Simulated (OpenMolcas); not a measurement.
# Fe⁴⁺ among point charges: CASSCF and CASPT2 levels and susceptibility

Aim: the splitting of the states of Fe⁴⁺ in the field of 6 point charges, its lowest levels with spin-orbit coupling and its magnetic susceptibility.

The numbers are computed with OpenMolcas 26.06 (state-averaged CASSCF and CASPT2, spin-orbit coupling by RASSI with atomic mean-field integrals), except any that are marked as measured or tabulated.

## (1) The atom as given

```
Species                           : Fe⁴⁺ (iron, Z = 26, 22 electrons)
Basis                             : ANO-RCC-VDZP [5s4p2d1f], 34 functions
Scalar Hamiltonian                : DKH2, point nucleus
Inactive shells                   : 1s 2s 2p 3s 3p
Active space                      : 4 electrons in 5 orbitals (3d)
Some configurations of this space : 3d⁴
Orbitals                          : optimised for each spin and parity, averaged over all roots
```

The outer shells:

3d4
```
3d [↑ ][↑ ][↑ ][↑ ][  ]
```

The ion sits among 6 point charges of -1.5 e arranged as a tetragonal octahedron (D4h), 1.78 Å from the ion, with the axial distance 1.851 Å.

The work runs as a chain of OpenMolcas steps in one folder; each step below is one input file. Labels, J, g values, rates, χT and fits are worked out afterwards by a script from the matrices that RASSI stores. The input lists half of the charges; inversion (Group=XYZ) makes the rest.

## (2) GATEWAY and SEWARD: basis and integrals

The input, a.inp:

```
&GATEWAY
Coord
1

Fe 0.0 0.0 0.0
Basis=ANO-RCC-VDZP
Group=XYZ
NoMove
AngMom=0.0 0.0 0.0
AMFI
XField
3 Angstrom 0
1.780000 0.000000 0.000000 -1.500000
0.000000 1.780000 0.000000 -1.500000
0.000000 0.000000 1.851200 -1.500000
&SEWARD
```

Run with:

```console
$ OMP_NUM_THREADS=1 MOLCAS_MEM=1689 MOLCAS_PROJECT=a pymolcas a.inp > a.log
```

Log:

```text
Basis set label: FE.ANO-RCC...5S4P2D1F.

      Electronic valence basis set:
      ------------------
      Associated Effective Charge  26.000000 au
      Associated Actual Charge     26.000000 au
      Nuclear Model: Point charge

      Shell  nPrim  nBasis  Cartesian Spherical Contaminant
         s      21       5        X
         p      15       4        X
         d      10       2                 X
         f       6       1                 X
                  Relativistic Douglas-Kroll-Hess integrals:
                    - DKH order of Hamiltonian: 2
                    - DKH order of Properties : 0
                  Atomic mean-field integrals
```

## (3) Reference wave functions, quintets of even parity, 5 roots

The input, a.inp:

```
&RASSCF
FileOrb=start.orb
Symmetry=1
Spin=5
nActEl=4 0 0
Inactive=3 6
Ras2=5 0
CIRoot=5 5 1
SDav=5
CIMx=300
Iter=120 100
PrWF=0.3
OrbListing=Nothing
MaxOrb=0
>>> COPY $Project.JobIph JOB001
```

start.orb holds the contracted functions of the basis, ordered by shell, or the orbitals of the step before.

Log, cut to the lines that bear on the results:

```text
[...]
      Number of active orbitals                  5
[...]
      Spin quantum number                      2.0
[...]
      Active orbitals                            5   0
[...]
      Number of CSFs                             5
      Number of root(s) required                 5
[...]
      Convergence after  8 iterations
[...]
      Natural orbitals and occupation numbers for root  1
      sym 1:   1.000000   1.000000   1.000000   1.000000   0.000000
      Natural orbitals and occupation numbers for root  2
      sym 1:   1.000000   1.000000   0.000000   1.000000   1.000000
      Natural orbitals and occupation numbers for root  3
      sym 1:   0.000000   1.000000   1.000000   1.000000   1.000000
::    RASSCF root number  1 Total energy:  -1278.07547631
::    RASSCF root number  2 Total energy:  -1278.07017573
::    RASSCF root number  3 Total energy:  -1278.06276729
::    RASSCF root number  4 Total energy:  -1278.05981266
::    RASSCF root number  5 Total energy:  -1278.05981266
```

## (4) CASSCF: triplets of even parity, 45 roots

The input, a.inp:

```
&RASSCF
FileOrb=start.orb
Symmetry=1
Spin=3
nActEl=4 0 0
Inactive=3 6
Ras2=5 0
CIRoot=45 45 1
SDav=45
CIMx=300
Iter=120 100
PrWF=0.3
OrbListing=Nothing
MaxOrb=0
>>> COPY $Project.JobIph JOB002
```

Log, cut to the lines that bear on the results:

```text
[...]
      Number of active orbitals                  5
[...]
      Spin quantum number                      1.0
[...]
      Active orbitals                            5   0
[...]
      Number of CSFs                            45
      Number of root(s) required                45
[...]
      Convergence after  7 iterations
[...]
      Natural orbitals and occupation numbers for root  1
      sym 1:   1.017685   0.231440   0.224378   1.561340   0.965157
      Natural orbitals and occupation numbers for root  2
      sym 1:   1.561340   1.017685   0.231440   0.965157   0.224378
      Natural orbitals and occupation numbers for root  3
      sym 1:   1.470660   0.992181   0.122870   0.422109   0.992181
::    RASSCF root number  1 Total energy:  -1277.95558892
::    RASSCF root number  2 Total energy:  -1277.95558892
::    RASSCF root number  3 Total energy:  -1277.95476545
[...]
::    RASSCF root number 27 Total energy:  -1277.91291527
::    RASSCF root number 28 Total energy:  -1277.90402191
::    RASSCF root number 29 Total energy:  -1277.90402191
::    RASSCF root number 30 Total energy:  -1277.90352581
```

## (5) CASSCF: singlets of even parity, 50 roots

The input, a.inp:

```
&RASSCF
FileOrb=start.orb
Symmetry=1
Spin=1
nActEl=4 0 0
Inactive=3 6
Ras2=5 0
CIRoot=50 50 1
SDav=50
CIMx=300
Iter=120 100
PrWF=0.3
OrbListing=Nothing
MaxOrb=0
>>> COPY $Project.JobIph JOB003
```

Log, cut to the lines that bear on the results:

```text
[...]
      Number of active orbitals                  5
[...]
      Spin quantum number                      0.0
[...]
      Active orbitals                            5   0
[...]
      Number of CSFs                            50
      Number of root(s) required                50
[...]
      Convergence after  7 iterations
[...]
      Natural orbitals and occupation numbers for root  1
      sym 1:   0.229189   0.383735   1.266884   1.266884   0.853308
      Natural orbitals and occupation numbers for root  2
      sym 1:   0.105504   0.352632   1.555612   0.913184   1.073069
      Natural orbitals and occupation numbers for root  3
      sym 1:   0.105504   1.073069   0.352632   1.555612   0.913184
::    RASSCF root number  1 Total energy:  -1277.89602887
::    RASSCF root number  2 Total energy:  -1277.89578694
::    RASSCF root number  3 Total energy:  -1277.89578694
[...]
::    RASSCF root number 27 Total energy:  -1277.82136390
::    RASSCF root number 28 Total energy:  -1277.81961555
::    RASSCF root number 29 Total energy:  -1277.79218037
::    RASSCF root number 30 Total energy:  -1277.79122441
```

## (6) RASSI: spin-orbit coupling between the states

The input, a.inp:

```
&RASSI
NrOfJobIphs=3 5 45 50
1 2 3 4 5
1 2 3 4 5 6 7 8 9 10 11 12 13 14 15 16 17 18 19 20 21 22 23 24 25 26 27
28 29 30 31 32 33 34 35 36 37 38 39 40 41 42 43 44 45
1 2 3 4 5 6 7 8 9 10 11 12 13 14 15 16 17 18 19 20 21 22 23 24 25 26 27
28 29 30 31 32 33 34 35 36 37 38 39 40 41 42 43 44 45 46 47 48 49 50
IphNames
JOB001
JOB002
JOB003
EJob
SpinOrbit
DIPRint=1.0
SOCoupling=1000.0
Subsets=2
Property=9
'ANGMOM' 1 'ANGMOM' 2 'ANGMOM' 3 'MLTPL  1' 1 'MLTPL  1' 2 'MLTPL  1' 3
'AMFI' 1 'AMFI' 2 'AMFI' 3
SOProperty=3
'ANGMOM' 1 'ANGMOM' 2 'ANGMOM' 3
```

Run with:

```console
$ OMP_NUM_THREADS=1 MOLCAS_MEM=1689 MOLCAS_PROJECT=a pymolcas a.inp > a.log
```

Log, cut to the lines that bear on the results:

```text
SPIN-FREE ENERGIES:
  (Shifted by EMIN (a.u.) =      -1278.0754763083)
 SF State       Relative EMIN(au)   Rel lowest level(eV)    D:o, cm**(-1)      L_eff
     1             0.0000000000        0.0000000000              0.0000         2.0
     2             0.0053005741        0.1442359697           1163.3416         2.0
     3             0.0127090198        0.3458300468           2789.3074         2.0
     4             0.0156636485        0.4262295903           3437.7735         2.0
     5             0.0156636485        0.4262295903           3437.7735         2.0
     6             0.1198873855        3.2623019517          26312.2397         4.7
     7             0.1198873855        3.2623019517          26312.2397         4.7
     8             0.1207108599        3.2847098322          26492.9715         4.8
     9             0.1246658707        3.3923311589          27360.9960         5.0
    10             0.1267438352        3.4488754528          27817.0565         5.0
[...]
Eigenvalues of complex Hamiltonian:
   -----------------------------------
  (Shifted by EMIN (a.u.) =      -1278.0754763083)
 SO State       Relative EMIN(au)   Rel lowest level(eV)    D:o, cm**(-1)     J-value
     1            -0.0007485801        0.0000000000              0.0000         1.4
     2            -0.0007379257        0.0002899208              2.3384         1.5
     3            -0.0003899261        0.0097594719             78.7154         2.0
     4            -0.0003899261        0.0097594719             78.7154         2.0
     5            -0.0002653365        0.0131497277            106.0597         2.2
     6             0.0044387424        0.1411542352           1138.4857         2.4
     7             0.0045634661        0.1445481401           1165.8594         2.3
     8             0.0045634661        0.1445481401           1165.8594         2.3
     9             0.0049655577        0.1554896106           1254.1083         2.1
    10             0.0049833100        0.1559726749           1258.0045         2.2
    11             0.0120705135        0.3488253063           2813.4658         1.9
[...]
```

These steps took 19 s in all on 1 thread of Arm Neoverse V2, shared host.

Spin-free states, with their symmetry labels:

```csv
state,degeneracy,E (cm-1),free-ion L (%)
5B1,1,0,D (100)
5A1,1,1163,D (100)
5B2,1,2789,D (100)
5E,2,3438,D (100)
3E,2,26312,H (83)
3A2,1,26493,H (86)
3B1,1,27361,H (98)
3A1,1,27817,H (99)
3E,2,28865,H (83)
3A2,1,29021,H (65)
3B2,1,29029,H (89)
3E,2,29222,H (67)
3A2,1,31420,P (36)
3E,2,31510,H (38)
3B1,1,31578,F (99)
3B2,1,32608,F (82)
3E,2,32922,F (80)
3A1,1,34035,G (99)
3A2,1,35037,F (66)
3E,2,35108,F (58)
3B1,1,35460,G (96)
3A1,1,35567,G (99)
3A2,1,35637,G (82)
3E,2,35678,G (69)
```

With spin-orbit coupling:

```json
{"E (cm-1)": "0.0", "Degeneracy": "1", "Label": "A1", "2S+1": "5", "g": ""}
{"E (cm-1)": "2.3", "Degeneracy": "1", "Label": "A2", "2S+1": "5", "g": ""}
{"E (cm-1)": "78.7", "Degeneracy": "2", "Label": "E", "2S+1": "5", "g": "0.00 0.00 3.17"}
{"E (cm-1)": "106.1", "Degeneracy": "1", "Label": "B1", "2S+1": "5", "g": ""}
{"E (cm-1)": "1138", "Degeneracy": "1", "Label": "A1", "2S+1": "5", "g": ""}
{"E (cm-1)": "1166", "Degeneracy": "2", "Label": "E", "2S+1": "5", "g": "0.00 0.00 3.97"}
{"E (cm-1)": "1254", "Degeneracy": "1", "Label": "B2", "2S+1": "5", "g": ""}
{"E (cm-1)": "1258", "Degeneracy": "1", "Label": "B1", "2S+1": "5", "g": ""}
{"E (cm-1)": "2813", "Degeneracy": "1", "Label": "B2", "2S+1": "5", "g": ""}
{"E (cm-1)": "2853", "Degeneracy": "2", "Label": "E", "2S+1": "5", "g": "0.00 0.00 4.61"}
{"E (cm-1)": "2970", "Degeneracy": "1", "Label": "A2", "2S+1": "5", "g": ""}
{"E (cm-1)": "2984", "Degeneracy": "1", "Label": "A1", "2S+1": "5", "g": ""}
{"E (cm-1)": "3346", "Degeneracy": "2", "Label": "E", "2S+1": "5", "g": "0.00 0.00 5.84"}
{"E (cm-1)": "3507", "Degeneracy": "1", "Label": "A2", "2S+1": "5", "g": ""}
{"E (cm-1)": "3626", "Degeneracy": "1", "Label": "A1", "2S+1": "5", "g": ""}
{"E (cm-1)": "3712", "Degeneracy": "2", "Label": "E", "2S+1": "5", "g": "0.00 0.00 1.40"}
{"E (cm-1)": "3780", "Degeneracy": "1", "Label": "B1", "2S+1": "5", "g": ""}
{"E (cm-1)": "3864", "Degeneracy": "1", "Label": "B2", "2S+1": "5", "g": ""}
{"E (cm-1)": "3903", "Degeneracy": "2", "Label": "E", "2S+1": "5", "g": "0.00 0.00 9.43"}
{"E (cm-1)": "26301", "Degeneracy": "1", "Label": "B2", "2S+1": "3", "g": ""}
{"E (cm-1)": "26338", "Degeneracy": "2", "Label": "E", "2S+1": "3", "g": "0.00 0.00 2.96"}
{"E (cm-1)": "26357", "Degeneracy": "1", "Label": "B1", "2S+1": "3", "g": ""}
{"E (cm-1)": "26361", "Degeneracy": "1", "Label": "A1", "2S+1": "3", "g": ""}
{"E (cm-1)": "26458", "Degeneracy": "1", "Label": "A2", "2S+1": "3", "g": ""}
```

The table of states holds 24 of 76 computed; the rest, higher up, is left out. Principal g values are given for doublets only; a zero marks a field direction without first-order Zeeman splitting.

Powder χT (cm³ K/mol): 1.10 at 2 K, 1.34 at 5 K, 1.46 at 10 K, 1.63 at 20 K, 2.02 at 50 K, 2.29 at 100 K, 2.39 at 150 K, 2.45 at 200 K, 2.48 at 250 K, 2.52 at 300 K.

Orbitals of the lowest block (energies include the constant potential of the surroundings):

```csv
shell,space,energy (hartree),mean occupation,⟨r²⟩ (bohr²)
1s,inactive,-263.2662,2.000,0.00455
2s,inactive,-32.0831,2.000,0.0830
2p,inactive,-27.1495,6.000,0.0677
3s,inactive,-3.7672,2.000,0.746
3p,inactive,-2.2497,6.000,0.813
3d,RAS2,,4.000,1.04
```

[end of part 1 of 2]
